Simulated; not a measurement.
# A free layer of Hf2NO2, part 4 of 4

Aim: for Hf2NO2, apply electric fields across it.

DFT PBE+D3(BJ), scalar-relativistic, plane waves, PAW. The steps go on from the part before.

## (9) Field of +0.35 V/Å along the normal

input.yaml reads:

```yaml
crystal:
  lattice:
    - [3.2142604854, 0.0, 0.0]
    - [-1.6071302427, 2.7836312347, 0.0]
    - [0.0, 0.0, 34.0]
  atoms:
    - { symbol: Hf, position: [0.3333333333, 0.6666666667, 0.5392837018] }
    - { symbol: Hf, position: [0.6666666667, 0.3333333333, 0.4607162982] }
    - { symbol: "N", position: [0.0, 0.0, 0.5] }
    - { symbol: O, position: [0.6666666667, 0.3333333333, 0.5684107782] }
    - { symbol: O, position: [0.3333333333, 0.6666666667, 0.4315892218] }
  periodic: [true, true, false]
basis:
  ecutwfc: 420
kpoints:
  mp_grid: { grid: [12, 12, 1] }
  band_path:
    path:
      - [0, 0, 0]
      - [0.5, 0, 0]
      - [0.3333333333333, 0.3333333333333, 0]
      - [0, 0, 0]
    npoints: 8
hamiltonian:
  xc: pbe
  dispersion: d3bj
scf:
  occupations: { method: gaussian, width: 0.1 }
output:
  forces: true
  stress: true
  eigenvalues: true
  write_density: true
  write_potential: true
  elf: true
  volumetric_format: npy
efield:
  axis: 3
  amplitude: 0.35
```

Started as:

```sh
dft run input.yaml --threads 1 --pin off --max-ram 2560MiB --backend cpu --events-out ev --progress --plain --runs-dir out
```

What it wrote:

```text
[... 43 lines left out ...]
SCF 1 converged in 14 iterations: F = -32970.224081 eV  dr2 = 1.75e-9
NSCF: frozen V_eff on 25 k-points
efield: sawtooth ramp at fractional position 0.7794 (kept from the solve that this one continues, or follows in the run), width 0.4412; the density the first Hamiltonian is built on has a dipole p = 0.097 e·Å; `efield.dipole_correction` is off, so that where the cell repeats along the axis the dipole's images put a field D = 5.78e-2 V/Å through it; the planar-averaged density in the ramp window peaks in size at 6.1e-7 e/Å³
WARN: The output density's exchange-correlation potential varies sharply where the density is thin. Do not read a vacuum level from v_tot or v_xc, or from such a field of the output density. On a cell that repeats whose density bears no net charge and no dipole along the vacuum's axis use v_es (v_loc + v_h of the components); under efield.dipole_correction with no amplitude use v_es + v_field, which holds any external_charges[].barrier, or the levels of the report's work_function block, which leave it out; under a non-zero efield.amplitude the vacuum is tilted and has no level; on a cell that repeats and bears such a dipole with no correction it is tilted too, and efield.dipole_correction with no amplitude gives each side of its ramp a level where efield: is served; in a cell that repeats whose density bears a net charge (total_charge, or a fill off its count) it is curved and has none; of a slab under crystal.periodic whose density bears no net charge use v_es, which has a level on each side, short of where the two are joined; of another it falls or rises all the way out and has none; of a slab beside external_charges read slab_vacuum_level instead, which it has where they leave it neutral. The grid or the basis barely resolves most such structure, and the values can differ between equally converged runs; as a rule a tighter scf.convergence.dr2_threshold does not remove it. Where the density itself ripples (under the LDA too) a higher basis.ecutwfc lessens it. The files hold the spikes' plane waves up to the density's cutoff. Files: v_tot_of_output_density and the like, and their columns of v_z.tsv (output.write_potential); v_xc_of_output_density and the like, and their columns of v_comp_z.tsv (output.write_potential_components). Measured: with its Gaussian average of σ = 0.25 Å subtracted twice, the exchange-correlation potential is over 0.1 eV at 35 of the grid points where the equally averaged density (valence and model cores) is under 1e-3 e/Å³, and 0.166 eV at the most among them, at an averaged density of 1.9e-7 e/Å³. The input density's (outcome.potential() and, of a run that writes arrays, v_tot and v_xc) is over 0.1 eV, so measured, at 25 points of its own thin density, 0.277 eV at the most. See output.write_potential in the manual, Limitations
SCF converged after 14 iterations
an eigenvalue changed by more than its tolerance at an iteration that met the thresholds in force, so the SCF went on 1 time: the last check found none over its tolerance
Free energy (F): -32970.224081 eV
Harris-Foulkes:  -32970.224081 eV  (|F-HF|=1.30e-8)
Internal energy: -32970.209817 eV  (E = F + TS)
E sigma→0 (E₀):  -32970.216949 eV
Entropy (-TS):   -0.014264 eV (-2.853 meV/atom)
Fermi energy:    -4.547458 eV
Dipole field:    D = 0.057762 V/Å  (p = 0.097107 e·Å, saw-weighted)
Work function:   not extracted (applied field tilts the vacuum); planar V_es + V_field profile in the machine report
Levels:          The Fermi level and band energies are counted from a zero that moves with the ramp; work functions are not
--- Per-component energies (eV) ---
  E_band       = -1526.452764
  E_kinetic    = 1326.890461
  E_local      = -332873.451083  (includes V_loc(G=0)·N_el)
  E_nonlocal   = -2345.525939
  E_hartree    = 165203.222268
  E_xc         = -808.632752
  E_vxc        = -798.441773  (∫ρ·V_xc dr)
  E_paw        = -14297.985106  (= ΣΔE_a)
  E_vpaw       = 2757.662470  (= ΣTr[D̂ρ^β])
  E_aug_tail   = 0.005003  (compensation charges beyond the density's cutoff)
  E_efield     = -0.033987  (sawtooth field / dipole correction)
  E_vefield    = -0.033987  (∫n·V_field dr)
  E_ewald      = 150826.259020
  E_disp       = -0.957702  (pairwise vdW)
  E_smearing   = -0.014264  (= −TS)
  E_closure    = 0.000000  (closes the sum)
  Σ components = -32970.224081   (vs F -32970.224081, Δ=0.00e0)
--- Forces (eV/Å), atoms counted from 1 ---
  atom   1  Hf     0.00000000     0.00000000     0.16932750
  atom   2  Hf     0.00000000     0.00000000     0.16378171
  atom   3  N      0.00000000     0.00000000    -0.03846095
  atom   4  O      0.00000000     0.00000000    -0.14600579
  atom   5  O      0.00000000    -0.00000000    -0.14863478
  max |Σ_I F_I| component: 7.70e-6 eV/Å
--- 2D stress c σ (N/m, compression-positive) ---
        0.018593      -0.000000       0.000000
       -0.000000       0.018593       0.000000
        0.000000       0.000000       0.000000
  P = ½ c Tr σ = 0.0186 N/m
--- Band table (eV; the first three rows and the last of 19) ---
  k-point 0: bands = ["-67.7589", "-67.7222", "-36.8143", "-36.4140", "-36.2407", "-36.2407", "-36.1939", "-36.1939", "-24.5842", "-24.3302", "-20.6360", "-17.6526", "-17.6526", "-17.6412", "-17.6154", "-17.6154", "-17.6104", "-17.6056", "-17.5871", "-17.5871", "-17.5576", "-17.5576", "-17.5546", "-17.5271", "-17.4630", "-12.2440", "-11.1752", "-11.1752", "-10.3058", "-10.3058", "-10.2983", "-8.3640", "-7.9058", "-7.9058", "-3.9091", "-3.9091", "-3.8196", "-2.2740", "-2.0453", "-2.0453", "-1.6199", "-1.3502"]
  k-point 1: bands = ["-67.7561", "-67.7198", "-36.7973", "-36.4270", "-36.2808", "-36.2535", "-36.2456", "-36.2019", "-24.5168", "-24.2899", "-20.6497", "-17.6504", "-17.6492", "-17.6386", "-17.6220", "-17.6134", "-17.6037", "-17.5979", "-17.5887", "-17.5877", "-17.5608", "-17.5606", "-17.5566", "-17.5319", "-17.4734", "-12.1941", "-11.1731", "-11.0987", "-10.4468", "-10.2615", "-10.1647", "-8.3720", "-8.1883", "-8.0688", "-4.0899", "-3.6775", "-3.6430", "-2.1872", "-1.9862", "-1.8039", "-1.4699", "-1.4019"]
  k-point 2: bands = ["-67.7483", "-67.7134", "-36.7506", "-36.5107", "-36.4037", "-36.3181", "-36.2875", "-36.2248", "-24.3551", "-24.1860", "-20.6622", "-17.6430", "-17.6401", "-17.6313", "-17.6230", "-17.6083", "-17.5998", "-17.5967", "-17.5889", "-17.5756", "-17.5728", "-17.5682", "-17.5587", "-17.5435", "-17.4978", "-12.0879", "-11.1248", "-10.9033", "-10.6146", "-10.1536", "-9.9392", "-9.2237", "-8.4106", "-8.0512", "-4.5269", "-3.2768", "-3.1476", "-1.9411", "-1.7334", "-1.6333", "-1.2482", "-0.8937"]
  k-point 18: bands = ["-67.7105", "-67.6827", "-36.8441", "-36.8142", "-36.7561", "-36.6016", "-36.4050", "-36.3771", "-23.9116", "-23.7848", "-20.3068", "-17.6410", "-17.6271", "-17.6137", "-17.6083", "-17.6067", "-17.5917", "-17.5882", "-17.5872", "-17.5824", "-17.5801", "-17.5610", "-17.5573", "-17.5329", "-17.5056", "-11.5012", "-11.4862", "-10.8111", "-10.6766", "-10.1679", "-9.6912", "-9.6506", "-9.0686", "-8.9883", "-3.4450", "-2.8883", "-2.8544", "-1.6348", "-1.0362", "-1.0316", "1.2036", "1.5724"]
```

Run time: 63 s. Hardware: 1 thread of Intel Xeon at 2.70GHz, shared host; peak memory 0.62 GiB.

Plane-averaged electrostatic potential energy of an electron across the stack, counted from the Fermi level:

(z (Å), V (eV)): (0.00, 4.55), (0.57, 5.17), (1.42, 4.90), (1.98, 4.65), (2.83, 4.27), (3.40, 4.02), (4.25, 3.65), (4.82, 3.39), (5.38, 3.14), (6.23, 2.77), (6.80, 2.52), (7.65, 2.26), (8.22, 2.46), (9.07, 2.75), (9.63, 2.95), (10.20, 3.15), (11.05, 3.45), (11.62, 3.64), (12.47, 3.93), (13.03, 4.06), (13.88, 2.92), (14.45, -5.71), (15.02, -13.11), (15.87, -14.59), (16.43, -8.65), (17.28, -8.73), (17.85, -11.91), (18.70, -14.25), (19.27, -9.89), (19.83, -0.36), (20.68, 4.67), (21.25, 5.03), (22.10, 5.35), (22.67, 5.55), (23.52, 5.85), (24.08, 6.04), (24.65, 6.24), (25.50, 6.54), (26.07, 6.74), (26.92, 6.71), (27.48, 6.45), (28.33, 6.08), (28.90, 5.83), (29.47, 5.58), (30.32, 5.20), (30.88, 4.95), (31.73, 4.57), (32.30, 4.32), (33.15, 3.96), (33.72, 4.11)

From bands.tsv, the levels nearest the Fermi level at the path's corners, in eV from the Fermi level:

| point | band 31 | band 32 | band 33 | band 34 | band 35 | band 36 | band 37 | band 38 |
| --- | --- | --- | --- | --- | --- | --- | --- | --- |
| Γ | -5.75 | -3.82 | -3.36 | -3.36 | 0.64 | 0.64 | 0.73 | 2.27 |
| M | -5.13 | -4.99 | -4.13 | -4.03 | -0.83 | 1.94 | 3.06 | 3.67 |
| K | -5.14 | -5.10 | -4.52 | -4.44 | 1.10 | 1.66 | 1.69 | 2.91 |
| Γ | -5.75 | -3.82 | -3.36 | -3.36 | 0.64 | 0.64 | 0.73 | 2.27 |

Density in a lattice plane of the grid's cell (edges 3.21 and 34.00 Å, at 0.333 of the third edge), which holds Hf and O.

Values in e/Å³, 12 rows by 6 columns:
```
0.00 0.00 0.00 0.00 0.00 0.00
0.00 0.00 0.00 0.00 0.00 0.00
0.00 0.00 0.00 0.00 0.00 0.00
0.00 0.00 0.00 0.00 0.00 0.00
0.14 0.05 0.14 0.99 2.83 0.97
0.38 0.55 0.36 0.20 0.18 0.21
0.14 0.22 0.15 0.07 0.06 0.07
0.00 0.00 0.00 0.00 0.00 0.00
0.00 0.00 0.00 0.00 0.00 0.00
0.00 0.00 0.00 0.00 0.00 0.00
0.00 0.00 0.00 0.00 0.00 0.00
0.00 0.00 0.00 0.00 0.00 0.00
```
Columns run along the first of these edges and rows up along the second, over one cell in 6 and 12 even steps from the bottom left corner. Atoms in the plane (fractional): Hf at (0.67, 0.46), O at (0.67, 0.57).

ELF in the same plane.

Ten even steps from ' ' (0.00) to '@' (0.84):
```
            
            
            
            
            
            
            
..  ..**##**
..--..##@@##
**##**::..::
..==..%%@@%%
..--..      
            
            
            
            
            
            
            
            
```
Columns run along the first of these edges and rows up along the second, over one cell in 6 and 20 even steps from the bottom left corner. Atoms in the plane (fractional): Hf at (0.67, 0.46), O at (0.67, 0.57).

Both are smooth fields of the valence electrons: close to the nuclei they are not physical.

Maxima of ELF outside the ion cores: 0.85 beside O, off the lines to its neighbours, 0.7 Å from O; 0.83 in the shell around N, 0.6 Å from N.

## (10) The field's effect

Atoms are held; energies count from the sheet without a field.

| field (V/Å) | gap | ΔE (meV/cell) | largest force (eV/Å) |
| --- | --- | --- | --- |
| 0 | none (metal or semimetal) | 0 | 0.000 |
| -0.20 | none (metal or semimetal) | -5.5 | 0.096 |
| +0.10 | none (metal or semimetal) | -1.4 | 0.048 |
| +0.20 | none (metal or semimetal) | -5.5 | 0.096 |
| +0.35 | none (metal or semimetal) | -17.0 | 0.169 |

## (11) Summary of results

The summary covers parts 1 to 4.

| quantity | value |
| --- | --- |
| gap at +0.35 V/Å | none (metal or semimetal) |

What this shows: At +0.35 V/Å the gap is none (metal or semimetal), against none (metal or semimetal) without a field, and the energy moves by -17.0 meV a cell. Spin-orbit coupling is left out, which matters for the bands of Hf. Spin polarisation is off in the runs that give these values; a magnetic solution could lie lower.
